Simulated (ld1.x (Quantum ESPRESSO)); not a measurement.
# Pseudopotential generation for Hg: ultrasoft, PBE, part 2 of 2

Aim: build the potential from the settings below, then test how well it stands in for the atom: other configurations, scattering, ghost states and the plane-wave cutoff that it needs.

ld1.x (Quantum ESPRESSO) 7.5; PBE, scalar-relativistic. Earlier steps stand in the parts before.

## Step 3: Configuration tests

Hg.test.in reads:

```
 &input
   title='Hg', zed=80., rel=1, dft='PBE', iswitch=2,
   config='[Xe] 4f14 5d9 6s0 6p0'
 /
 &test
   file_pseudo='Hg.UPF', nconf=8,
   configts(1)='5p6 5d9 6s0 6p0',
   configts(2)='5p6 5d10 6s2 6p0',
   configts(3)='5p6 5d10 6s1 6p0',
   configts(4)='5p6 5d10 6s0 6p0',
   configts(5)='5p6 5d9 6s2 6p1',
   configts(6)='5p6 5d10 6s0 6p1',
   configts(7)='5p6 5d10 6s1.5 6p0',
   configts(8)='5p6 5d10 6s1 6p1'
 /
```

Command:

```sh
$ ld1.x < Hg.test.in > Hg.test.out
```

Hg.test.out, the pseudopotential blocks, each with the warnings that came before it:

```text
     ---------------------- Testing the pseudopotential ----------------------

     Hg
     scalar relativistic calculation

     atomic number is 80.00   valence charge is 18.00
     dft =PBE   lsd =0 sic =0 latt =0  beta=0.20 tr2=1.0E-14
     mesh =1279 r(mesh) =  98.78773 xmin = -7.00 dx = 0.01250

     n l     nl             e AE (Ry)        e PS (Ry)    De AE-PS (Ry)
     2 1     5P   1( 6.00)       -7.39022       -7.39022       -0.00000
     3 2     5D   1( 9.00)       -3.12207       -3.12208        0.00001
     1 0     6S   1( 0.00)       -2.51028       -2.51029        0.00000
     3 1     6P   1( 0.00)       -1.77067       -1.77067       -0.00000

     eps = 1.8E-16  iter =  4

     Etot =  -39240.641436 Ry,  -19620.320718 Ha, -533896.125329 eV
     Etotps =  -268.747717 Ry,    -134.373859 Ha,   -3656.498967 eV

     Ekin =      77.279042 Ry,      38.639521 Ha,    1051.434932 eV
     Encl =    -462.379217 Ry,    -231.189608 Ha,   -6290.989730 eV
     Ehrt =     162.754940 Ry,      81.377470 Ha,    2214.393762 eV
     Ecxc =     -65.529081 Ry,     -32.764541 Ha,    -891.568571 eV
     (Ecc =     -38.106024 Ry,     -19.053012 Ha,    -518.458869 eV)
     Epseu=      19.126599 Ry,       9.563300 Ha,     260.230641 eV

     ---------------------- End of pseudopotential test ----------------------

     ---------------------- Testing the pseudopotential ----------------------

     Hg
     [...]
     n l     nl             e AE (Ry)        e PS (Ry)    De AE-PS (Ry)
     2 1     5P   1( 6.00)       -4.88878       -4.88714       -0.00164
     3 2     5D   1(10.00)       -0.72470       -0.72484        0.00014
     1 0     6S   1( 2.00)       -0.50100       -0.50094       -0.00006
     3 1     6P   1( 0.00)       -0.07687       -0.07709        0.00021

     eps = 1.7E-15  iter = 19

     Etot =  -39245.432733 Ry,  -19622.716367 Ha, -533961.314251 eV
     Etotps =  -273.540152 Ry,    -136.770076 Ha,   -3721.703368 eV
     dEtot_ae =      -4.791297 Ry
     dEtot_ps =      -4.792435 Ry,   Delta E=       0.001138 Ry

     [...]
     ---------------------- End of pseudopotential test ----------------------

     ---------------------- Testing the pseudopotential ----------------------

     Hg
     [...]
     n l     nl             e AE (Ry)        e PS (Ry)    De AE-PS (Ry)
     2 1     5P   1( 6.00)       -5.55824       -5.55661       -0.00163
     3 2     5D   1(10.00)       -1.38485       -1.38451       -0.00034
     1 0     6S   1( 1.00)       -1.08135       -1.08144        0.00009
     3 1     6P   1( 0.00)       -0.54743       -0.54771        0.00028

     eps = 5.8E-16  iter = 19

     Etot =  -39244.647215 Ry,  -19622.323607 Ha, -533950.626722 eV
     Etotps =  -272.754348 Ry,    -136.377174 Ha,   -3711.011955 eV
     dEtot_ae =      -4.005779 Ry
     dEtot_ps =      -4.006631 Ry,   Delta E=       0.000852 Ry

     [...]
     ---------------------- End of pseudopotential test ----------------------

     ---------------------- Testing the pseudopotential ----------------------

     Hg
     [...]
     n l     nl             e AE (Ry)        e PS (Ry)    De AE-PS (Ry)
     2 1     5P   1( 6.00)       -6.30509       -6.30387       -0.00121
     3 2     5D   1(10.00)       -2.11540       -2.11453       -0.00087
     1 0     6S   1( 0.00)       -1.71684       -1.71735        0.00051
     3 1     6P   1( 0.00)       -1.09195       -1.09235        0.00041

     eps = 6.7E-15  iter = 12

     Etot =  -39243.252559 Ry,  -19621.626280 Ha, -533931.651472 eV
     Etotps =  -271.358932 Ry,    -135.679466 Ha,   -3692.026361 eV
     dEtot_ae =      -2.611123 Ry
     dEtot_ps =      -2.611215 Ry,   Delta E=       0.000092 Ry

     [...]
     ---------------------- End of pseudopotential test ----------------------

     Warning: n=2, l=1 expected 0 nodes, found 1
     ---------------------- Testing the pseudopotential ----------------------

     Hg
     [...]
     n l     nl             e AE (Ry)        e PS (Ry)    De AE-PS (Ry)
     2 1     5P   1( 6.00)       -5.27771       -5.27681       -0.00090
     3 2     5D   1( 9.00)       -1.05159       -1.05309        0.00150
     1 0     6S   1( 2.00)       -0.68137       -0.68090       -0.00048
     3 1     6P   1( 1.00)       -0.17516       -0.17524        0.00008

     eps = 3.5E-15  iter = 24

     Etot =  -39244.670417 Ry,  -19622.335208 Ha, -533950.942405 eV
     Etotps =  -272.777289 Ry,    -136.388645 Ha,   -3711.324090 eV
     dEtot_ae =      -4.028981 Ry
     dEtot_ps =      -4.029572 Ry,   Delta E=       0.000591 Ry

     [...]
     ---------------------- End of pseudopotential test ----------------------

     ---------------------- Testing the pseudopotential ----------------------

     Hg
     [...]
     n l     nl             e AE (Ry)        e PS (Ry)    De AE-PS (Ry)
     2 1     5P   1( 6.00)       -5.69750       -5.69626       -0.00124
     3 2     5D   1(10.00)       -1.51465       -1.51413       -0.00052
     1 0     6S   1( 0.00)       -1.17228       -1.17261        0.00032
     3 1     6P   1( 1.00)       -0.61591       -0.61624        0.00032

     eps = 2.2E-15  iter = 17

     Etot =  -39244.102581 Ry,  -19622.051290 Ha, -533943.216602 eV
     Etotps =  -272.209685 Ry,    -136.104842 Ha,   -3703.601433 eV
     dEtot_ae =      -3.461145 Ry
     dEtot_ps =      -3.461967 Ry,   Delta E=       0.000823 Ry

     [...]
     ---------------------- End of pseudopotential test ----------------------

     ---------------------- Testing the pseudopotential ----------------------

     Hg
     [...]
     n l     nl             e AE (Ry)        e PS (Ry)    De AE-PS (Ry)
     2 1     5P   1( 6.00)       -5.21253       -5.21086       -0.00167
     3 2     5D   1(10.00)       -1.04467       -1.04458       -0.00009
     1 0     6S   1( 1.50)       -0.78314       -0.78313       -0.00001
     3 1     6P   1( 0.00)       -0.29976       -0.30002        0.00025

     eps = 8.2E-15  iter = 17

     Etot =  -39245.112551 Ry,  -19622.556276 Ha, -533956.957948 eV
     Etotps =  -273.219875 Ry,    -136.609938 Ha,   -3717.345778 eV
     dEtot_ae =      -4.471115 Ry
     dEtot_ps =      -4.472158 Ry,   Delta E=       0.001043 Ry

     [...]
     ---------------------- End of pseudopotential test ----------------------

     ---------------------- Testing the pseudopotential ----------------------

     Hg
     [...]
     n l     nl             e AE (Ry)        e PS (Ry)    De AE-PS (Ry)
     2 1     5P   1( 6.00)       -5.05620       -5.05460       -0.00161
     3 2     5D   1(10.00)       -0.88438       -0.88416       -0.00022
     1 0     6S   1( 1.00)       -0.61674       -0.61671       -0.00003
     3 1     6P   1( 1.00)       -0.15271       -0.15287        0.00016

     eps = 2.3E-15  iter = 26

     Etot =  -39244.988876 Ry,  -19622.494438 Ha, -533955.275261 eV
     Etotps =  -273.096398 Ry,    -136.548199 Ha,   -3715.665790 eV
     dEtot_ae =      -4.347440 Ry
     dEtot_ps =      -4.348681 Ry,   Delta E=       0.001242 Ry

     [...]
     ---------------------- End of pseudopotential test ----------------------
```

Excitation and ionisation energies from 5p6 5d9 6s0 6p0, with the error of the potential. A star marks tests that logged a warning. The frozen-core shift comes from a second all-electron run, not shown, with the core orbitals held at their reference shape; it is that run's ΔE less the relaxed one.

| valence configuration | charge | ΔE all-electron (eV) | error AE − PS (meV) | frozen-core shift (meV) |
| --- | --- | --- | --- | --- |
| 5p6 5d10 6s2 6p0 | 0 | -65.189 | +15 | -7.5 |
| 5p6 5d10 6s1 6p0 | +1 | -54.501 | +12 | -2.5 |
| 5p6 5d10 6s0 6p0 | +2 | -35.526 | +1.3 | +4.2 |
| 5p6 5d9 6s2 6p1 * | 0 | -54.817 | +8.0 | -17 |
| 5p6 5d10 6s0 6p1 | +1 | -47.091 | +11 | -1.0 |
| 5p6 5d10 6s1.5 6p0 | +0.5 | -60.833 | +14 | -5.3 |
| 5p6 5d10 6s1 6p1 | 0 | -59.150 | +17 | -5.3 |

## Step 4: Logarithmic derivatives

Taken from the files of the generation run. The phase is arctan(r·u′/u) with u = r·R, unwrapped, with energies in Ry. A pole is an energy at which the radial function vanishes at the test radius. The pseudo phase is shifted by a multiple of π to meet the all-electron one at the reference energy. Levels narrower than the energy grid can be missing from the poles. The last column is the largest difference on the grid between −1 and +1 Ry.

```tsv
channel	radius (bohr)	reference (Ry)	poles AE	poles PS	window around the reference with phases within 0.05 rad (Ry)	largest difference near zero (rad)
s	2.31	-2.51	0.14	0.13	below 3.4	0.002
p	2.31	-1.77	-7.32, 2.36	-7.32, 2.03	below 3.4	0.011
d	2.31	-3.12	-2.69	-2.69	the whole range	0.008
```

Phases (rad) along the scan:

| E (Ry) | p AE | p PS | s AE | s PS |
| --- | --- | --- | --- | --- |
| -9.00 | 1.384 | 1.384 | 1.388 | 1.387 |
| -8.52 | 1.370 | 1.369 | 1.379 | 1.378 |
| -8.04 | 1.342 | 1.342 | 1.369 | 1.368 |
| -7.56 | 1.140 | 1.139 | 1.357 | 1.356 |
| -7.08 | -1.704 | -1.705 | 1.342 | 1.341 |
| -6.60 | -1.755 | -1.755 | 1.325 | 1.324 |
| -6.12 | -1.780 | -1.780 | 1.303 | 1.302 |
| -5.64 | -1.801 | -1.802 | 1.274 | 1.274 |
| -5.16 | -1.825 | -1.825 | 1.235 | 1.235 |
| -4.68 | -1.852 | -1.853 | 1.179 | 1.178 |
| -4.20 | -1.888 | -1.889 | 1.089 | 1.088 |
| -3.72 | -1.935 | -1.937 | 0.924 | 0.923 |
| -3.24 | -2.005 | -2.006 | 0.558 | 0.558 |
| -2.76 | -2.117 | -2.118 | -0.234 | -0.234 |
| -2.28 | -2.321 | -2.321 | -0.936 | -0.936 |
| -1.80 | -2.746 | -2.746 | -1.241 | -1.241 |
| -1.32 | -3.482 | -3.484 | -1.386 | -1.386 |
| -0.84 | -4.054 | -4.059 | -1.470 | -1.471 |
| -0.36 | -4.330 | -4.337 | -1.527 | -1.527 |
| 0.12 | -4.473 | -4.481 | -1.569 | -1.570 |
| 0.60 | -4.559 | -4.569 | -1.604 | -1.605 |
| 1.08 | -4.617 | -4.629 | -1.634 | -1.637 |
| 1.56 | -4.659 | -4.675 | -1.663 | -1.667 |
| 2.04 | -4.693 | -4.713 | -1.693 | -1.701 |
| 2.52 | -4.722 | -4.749 | -1.726 | -1.740 |
| 3.00 | -4.747 | -4.785 | -1.765 | -1.792 |
| 3.48 | -4.771 | -4.825 | -1.815 | -1.872 |
| 3.96 | -4.795 | -4.879 | -1.884 | -2.026 |
| 4.44 | -4.821 | -4.962 | -1.992 | -2.467 |
| 4.92 | -4.849 | -5.132 | -2.189 | -3.714 |

## Step 5: Cutoff and ghost test in a Bessel basis

A separate test, outside the generator: the pseudo-atom's Hamiltonian at the reference potential is diagonalised in spherical Bessel functions j_l(qr) that vanish at 20 bohr, with q² up to the cutoff.

All-electron valence levels (Ry): 6s -2.5103, 5p -7.3902, 6p -1.7707, 5d -3.1221. The lowest levels of each channel (Ry) by cutoff; the last column sums, over occupied levels, occupation times the distance from the level at 400 Ry. A positive value at high cutoff is not a bound level.

| cutoff (Ry) | s #1 | s #2 | p #1 | p #2 | d #1 | f #1 | Σ f·Δε (mRy) |
| --- | --- | --- | --- | --- | --- | --- | --- |
| 8 | -2.5090 | -1.8355 | -4.7988 | -1.5664 | -1.8947 | -0.6963 | 26595.7 |
| 12 | -6.5504 | -2.5091 | -6.8352 | -1.7465 | -2.2580 | -0.7107 | 11107.6 |
| 18 | -11.0876 | -2.5101 | -7.3655 | -1.7701 | -2.6819 | -0.7234 | 4111.4 |
| 25 | -12.9388 | -2.5102 | -7.3892 | -1.7704 | -2.9247 | -0.7311 | 1783.5 |
| 35 | -13.9560 | -2.5103 | -7.3899 | -1.7707 | -3.0881 | -0.7357 | 308.3 |
| 45 | -14.1675 | -2.5103 | -7.3902 | -1.7707 | -3.1182 | -0.7370 | 36.1 |
| 50 | -14.2100 | -2.5103 | -7.3902 | -1.7707 | -3.1212 | -0.7373 | 8.9 |
| 55 | -14.2247 | -2.5103 | -7.3902 | -1.7707 | -3.1216 | -0.7374 | 5.8 |
| 70 | -14.2409 | -2.5103 | -7.3902 | -1.7707 | -3.1217 | -0.7375 | 4.2 |
| 90 | -14.2430 | -2.5103 | -7.3902 | -1.7707 | -3.1221 | -0.7375 | 0.9 |
| 110 | -14.2431 | -2.5103 | -7.3902 | -1.7707 | -3.1221 | -0.7375 | 0.6 |
| 400 | -14.2431 | -2.5103 | -7.3902 | -1.7707 | -3.1222 | -0.7375 | 0.0 |

The sum stays within 10 mRy from 50 Ry and within 1 mRy from 90 Ry. The sum leaves out empty levels, which can need more. Ghost test: ghost state, bound below the all-electron valence or empty levels of the same l: s at -193.8 eV.

## Step 6: What came out

This closing draws on all 2 parts.

| quantity | value |
| --- | --- |
| cutoffs for 10 and 1 mRy, occupied levels | 50 Ry and 90 Ry |
| bound ghosts | s at -193.79 eV |
| largest test error (AE − PS) | +17 meV, for 5p6 5d10 6s1 6p1 |
| largest phase difference near zero energy, channels read | 0.011 rad |
| lowest eigenvalue of the overlap (Bessel basis) | 0.331 (s) |
| density cutoff estimated by the generator | 461 Ry |

A bound ghost (s) makes it unfit for use: electrons can fall into a state that the atom doesn't have. The worst unpolarised test, 5p6 5d10 6s1 6p1, is off by 17 meV on 59.1 eV; by total energies transferability rates as good. Atomic tests can pass in spite of a ghost, since they solve only for the levels asked. It counts as of middling hardness, with 50 Ry needed at the looser tolerance. The slowest occupied level is 5d: taken alone it needs 50 Ry to come within 1 mRy, against 30 Ry for 5p. Near zero energy the phases of the channels with partial waves agree within 0.011 rad.

Cost: the run behind this needed 3.6 s of wall time on one thread of Arm Neoverse V1. The machine was shared with other jobs.
